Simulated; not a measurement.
# LiMn: one candidate structure

Aim: relax LiMn from this start, caesium chloride type (Pm-3m, No. 221), and see where it ends.

Computed with an electronic-structure code (DFT PBE, scalar-relativistic, plane waves, PAW, unless a step's input says otherwise).

1 further run of the same task is left out (it didn't finish).

### Step 1. The starting structure

Symmetry: Pm-3m, No. 221, cubic system. Conventional cell: a = 2.956 Å, b = 2.956 Å, c = 2.956 Å, α = 90.00°, β = 90.00°, γ = 90.00°. Li (site symmetry m-3m) is surrounded by 8 Mn at 2.56 Å. Mn (site symmetry m-3m) is surrounded by 8 Li at 2.56 Å.

As a file:

```xyz
2
Lattice="2.9556 0.0000 0.0000 0.0000 2.9556 0.0000 0.0000 0.0000 2.9556" Properties=species:S:1:pos:R:3 pbc="T T T"
Li    0.0000    0.0000    0.0000
Mn    1.4778    1.4778    1.4778
```

### Step 2. A first look at the start

Contents of input.yaml:

```yaml
crystal:
  lattice:
    - [2.9555714664, 0.0, 0.0]
    - [0.0, 2.9555714664, 0.0]
    - [0.0, 0.0, 2.9555714664]
  atoms:
    - { symbol: Li, position: [0.0, 0.0, 0.0] }
    - { symbol: Mn, position: [0.5, 0.5, 0.5], spin: 4.0 }
basis:
  ecutwfc: 420
kpoints:
  mp_grid: { grid: [6, 6, 6] }
hamiltonian:
  xc: pbe
scf:
  occupations: { method: gaussian, width: 0.1 }
  lower_state_search: "off"
output:
  forces: true
  stress: true
  eigenvalues: true
  populations: true
magnetization:
  spin_polarized: true
```

The run is started by

```bash
dft run input.yaml --threads 1 --pin off --max-ram 2560MiB --backend cpu --events-out ev --progress --plain --runs-dir out
```

Standard output:

```text
Warning: RAYON_NUM_THREADS=1 ignored (pool sized by the plan → 1); use --threads N
Engine: dft, x86_64-unknown-linux-gnu
Pseudopotentials: kind: paw
Pseudopotential: Li, paw, valence charge 3, recommended cutoff 420 eV (normal), Li.paw
Pseudopotential: Mn, paw, valence charge 15, recommended cutoff 420 eV (normal), Mn.paw
Functional definition: PBE
  parameter kappa = 0.804
  parameter beta = 0.06672455060314922
  exchange = pbe_x(kappa = kappa, mu = beta*pi^2/3)
  correlation = pbe_c(beta = beta)
Crystal: 2 atoms, lattice volume = 25.818 Å³
Basis set: ecut = 420 eV, 485 PW (Γ), exchange–correlation on 40×40×40 points (8 copies of the dense FFT grid, shifted against one another)
Bands: 15, of which v1, the nominal top of the filled ones, is band 9 counted from 1 (8 counted from 0)
Symmetry: 48 space group operations
Space group: Pm-3m (ITA 221), of the structure as read, at distance tolerance 3.0e-5 Å
Magnetic group: BNS 221.92 (UNI 1594), of the structure as read, at distance tolerance 3.0e-5 Å
k-points: 20 of 216
Non-local potential: Li, projectors of the file, l = 0: 3, l = 1: 2, l = 2: 1
Non-local potential: Mn, projectors of the file, l = 0: 3, l = 1: 2, l = 2: 3, l = 3: 1
PAW form: soft (Blöchl's): semilocal exchange-correlation on the pseudo side does not see the compensation charge
PAW one-centre angular grid: Li, 110 points (default); XC on 64 Gauss nodes
PAW one-centre angular grid: Mn, 590 points (default); XC on 64 Gauss nodes
Initial density: superposition of atomic densities (chi_scale 0.1, normalization cell)
Starting moments: Σ|m| = 4 μB on 1 of 2 sites
Initial wavefunctions: pseudopotential atomic-orbital guess
Functional: x = pbe(κ = 0.804, μ = 0.2195149727645171), c = pbe(β = 0.06672455060314922)
iter 1 solved again at ethr=2.42e-4 eV; its pass at ethr=3.10e-3 eV (dr2=4.36e-2 eV) is discarded
SCF iter   1: F=—  HF=-4102.361349 eV  |F-HF|=—  |Δ(HF+E_count)|=         —  Δρ=2.22e-2 (↑2.22e-2 ↓1.59e-2)  dr2=4.36e-2  dr2_m=7.65e-2  M=3.582 μB ∫|m|=3.661 μB  β_m=0.30  ethr=2.42e-4  ⟨swp⟩=1.0  Hψ=3515  notcnv=0
Mixer restart at iter 1: flushing history
preconditioner: auto → none  [metal: Δε(μ)=0.053 eV  Ē_g=8.032 eV  σ=0.100 eV  W_gap=0.29  n_scr=6 (ndim 8)  ℏωp=20.7 eV  f_vac=0.000  D(μ)=2.01/eV (n_scr^D=26)  sad-step TF]
spin-set hold released at iteration 1 (the charge has settled, or the pull on large starting moments outlasts its swing): the magnetisation degrees of freedom join the quasi-Newton model from the next iteration; the mixer history was flushed
SCF iter   2: F=—  HF=-4102.342518 eV  |F-HF|=—  |Δ(HF+E_count)|=   1.88e-2  Δρ=1.61e-2 (↑1.34e-2 ↓1.61e-2)  dr2=1.10e-2  dr2_m=4.58e-2  M=3.526 μB ∫|m|=3.629 μB  β_m=0.65  ethr=2.42e-4  ⟨swp⟩=2.1  Hψ=841  notcnv=0
SCF iter   3: F=—  HF=-4102.390067 eV  |F-HF|=—  |Δ(HF+E_count)|=   4.75e-2  Δρ=1.92e-2 (↑1.92e-2 ↓7.33e-3)  dr2=1.56e-1  dr2_m=1.05e-2  M=3.476 μB ∫|m|=3.618 μB  β_m=0.53  ethr=6.11e-5  ⟨swp⟩=2.2  Hψ=1214  notcnv=0
SCF iter   4: F=—  HF=-4102.373919 eV  |F-HF|=—  |Δ(HF+E_count)|=   1.61e-2  Δρ=3.51e-3 (↑2.10e-3 ↓3.51e-3)  dr2=1.91e-3  dr2_m=1.21e-3  M=3.316 μB ∫|m|=3.545 μB  β_m=0.76  ethr=6.11e-5  ⟨swp⟩=2.0  Hψ=1351  notcnv=0  defer=5
SCF iter   5: F=—  HF=-4102.375542 eV  |F-HF|=—  |Δ(HF+E_count)|=   1.62e-3  Δρ=2.48e-3 (↑9.45e-4 ↓2.48e-3)  dr2=7.00e-4  dr2_m=6.54e-4  M=3.273 μB ∫|m|=3.540 μB  β_m=0.69  ethr=1.06e-5  ⟨swp⟩=2.0  Hψ=811  notcnv=0  defer=5
SCF iter   6: F=—  HF=-4102.375680 eV  |F-HF|=—  |Δ(HF+E_count)|=   1.38e-4  Δρ=6.25e-4 (↑4.57e-4 ↓6.25e-4)  dr2=5.80e-6  dr2_m=6.87e-5  M=3.280 μB ∫|m|=3.542 μB  β_m=0.84  ethr=3.89e-6  ⟨swp⟩=1.8  Hψ=678  notcnv=0  defer=6
SCF iter   7: F=—  HF=-4102.375676 eV  |F-HF|=—  |Δ(HF+E_count)|=   3.75e-6  Δρ=2.03e-4 (↑2.03e-4 ↓1.33e-4)  dr2=9.79e-7  dr2_m=6.56e-6  M=3.281 μB ∫|m|=3.544 μB  β_m=0.92  ethr=3.22e-8  ⟨swp⟩=2.1  Hψ=849  notcnv=0  defer=6
SCF iter   8: F=—  HF=-4102.375678 eV  |F-HF|=—  |Δ(HF+E_count)|=   2.43e-6  Δρ=2.51e-5 (↑1.80e-5 ↓2.51e-5)  dr2=2.74e-8  dr2_m=1.09e-7  M=3.281 μB ∫|m|=3.545 μB  β_m=0.96  ethr=5.56e-10  ⟨swp⟩=3.9  Hψ=2437  notcnv=0
SCF iter   9: F=-4102.375679 eV  HF=-4102.375679 eV  |F-HF|=7.51e-10  |Δ(HF+E_count)|=   5.30e-8  Δρ=3.74e-6 (↑3.74e-6 ↓2.24e-6)  dr2=7.18e-10  dr2_m=1.96e-9  M=3.281 μB ∫|m|=3.545 μB  ethr=1.52e-10  ⟨swp⟩=3.3  Hψ=1645  notcnv=0
SCF 1 converged in 9 iterations: F = -4102.375679 eV  dr2 = 7.18e-10
SCF converged after 9 iterations
Magnetization: 3.2810 μB (10.6405 up, 7.3595 down)
Absolute magnetization: 3.5448 μB (∫|ρ↑−ρ↓|, with the PAW one-centre terms)
Spin contamination: 0.1441 ħ² per cell (⟨S²⟩ above its minimum at these occupations)
Per-site moments (μB) at R_I (Å): [(-0.07249754566039981, 1.0558349886986655), (3.2640250623455347, 1.0558349886986655)]
Free energy (F): -4102.375679 eV
Harris-Foulkes:  -4102.375679 eV  (|F-HF|=7.51e-10)
Internal energy: -4102.367606 eV  (E = F + TS)
E sigma→0 (E₀):  -4102.371642 eV
Entropy (-TS):   -0.008073 eV (-4.036 meV/atom)
Fermi energy:    9.425327 eV
--- Per-component energies (eV) ---
  E_band       = -376.516355
  E_kinetic    = 325.964561
  E_local      = -2361.809142  (includes V_loc(G=0)·N_el)
  E_nonlocal   = 215.138125
  E_hartree    = 959.700448
  E_xc         = -122.971184
  E_vxc        = -157.363185  (∫ρ·V_xc dr)
  E_paw        = -1325.233695  (= ΣΔE_a)
  E_vpaw       = -317.846250  (= ΣTr[D̂ρ^β])
  E_aug_tail   = -0.000005  (compensation charges beyond the density's cutoff)
  E_ewald      = -1793.156714
  E_smearing   = -0.008073  (= −TS)
  E_closure    = -0.000000  (closes the sum)
  Σ components = -4102.375679   (vs F -4102.375679, Δ=0.00e0)
--- Forces (eV/Å), atoms counted from 1 ---
  atom   1  Li    -0.00000000    -0.00000000    -0.00000000
  atom   2  Mn     0.00000000    -0.00000000    -0.00000000
  max |Σ_I F_I| component: 1.03e-28 eV/Å
--- Stress (GPa, compression-positive) ---
        4.470775       0.000000       0.000000
        0.000000       4.470775       0.000000
        0.000000       0.000000       4.470775
  P = ⅓ Tr σ = 4.4708 GPa (44.708 kbar)
--- Band table (eV; the first three rows and the last of 40) ---
  k-point 0 ↑: bands = ["-71.0078", "-39.7269", "-39.7269", "-39.7269", "-35.1328", "3.4083", "6.6611", "6.6611", "8.3424", "8.3424", "8.3424", "17.5826", "17.5826", "17.5826", "22.1072"]
  k-point 1 ↑: bands = ["-71.0065", "-39.7436", "-39.7257", "-39.7257", "-35.1289", "3.8018", "6.7287", "6.8125", "8.1577", "8.1577", "8.3572", "15.1553", "18.2648", "18.2648", "22.2371"]
  k-point 2 ↑: bands = ["-71.0039", "-39.7767", "-39.7231", "-39.7231", "-35.1211", "4.6946", "6.8675", "7.3868", "7.8218", "7.8218", "8.3869", "11.9249", "20.1122", "20.1122", "22.6050"]
  k-point 19 ↓: bands = ["-67.4100", "-36.2688", "-36.2688", "-36.2688", "-35.1763", "8.4487", "8.4487", "8.4487", "12.1492", "12.1492", "15.1703", "15.1703", "15.1703", "17.7926", "17.7926"]
--- Löwdin populations: 2 sites ---
  site symbol       q [e]    m [muB]
     0     Li      2.8441    -0.1245
     1     Mn     14.8562     3.5060
  spilling = 0.016651 (of n_electrons = 18.000000)
```

Wall time 0.88 s (1 thread of Intel Xeon 6975P-C (Granite Rapids), shared host); peak memory 0.3 GiB.

Site by site:

```csv
atom,moment in the atom's sphere (μB),Löwdin electrons
Li1,-0.07,2.84
Mn2,3.26,14.86
```

The Löwdin counts miss 0.30 of the 18 electrons, which the atomic orbitals do not span, so they are no charges.

Read-out: pressure 4.5 GPa, largest force 0.00 eV/Å, gap on this mesh none (metal). With stress or forces this large, a rough relaxation on a coarse mesh goes ahead of the careful one.

[end of part 1 of 4]
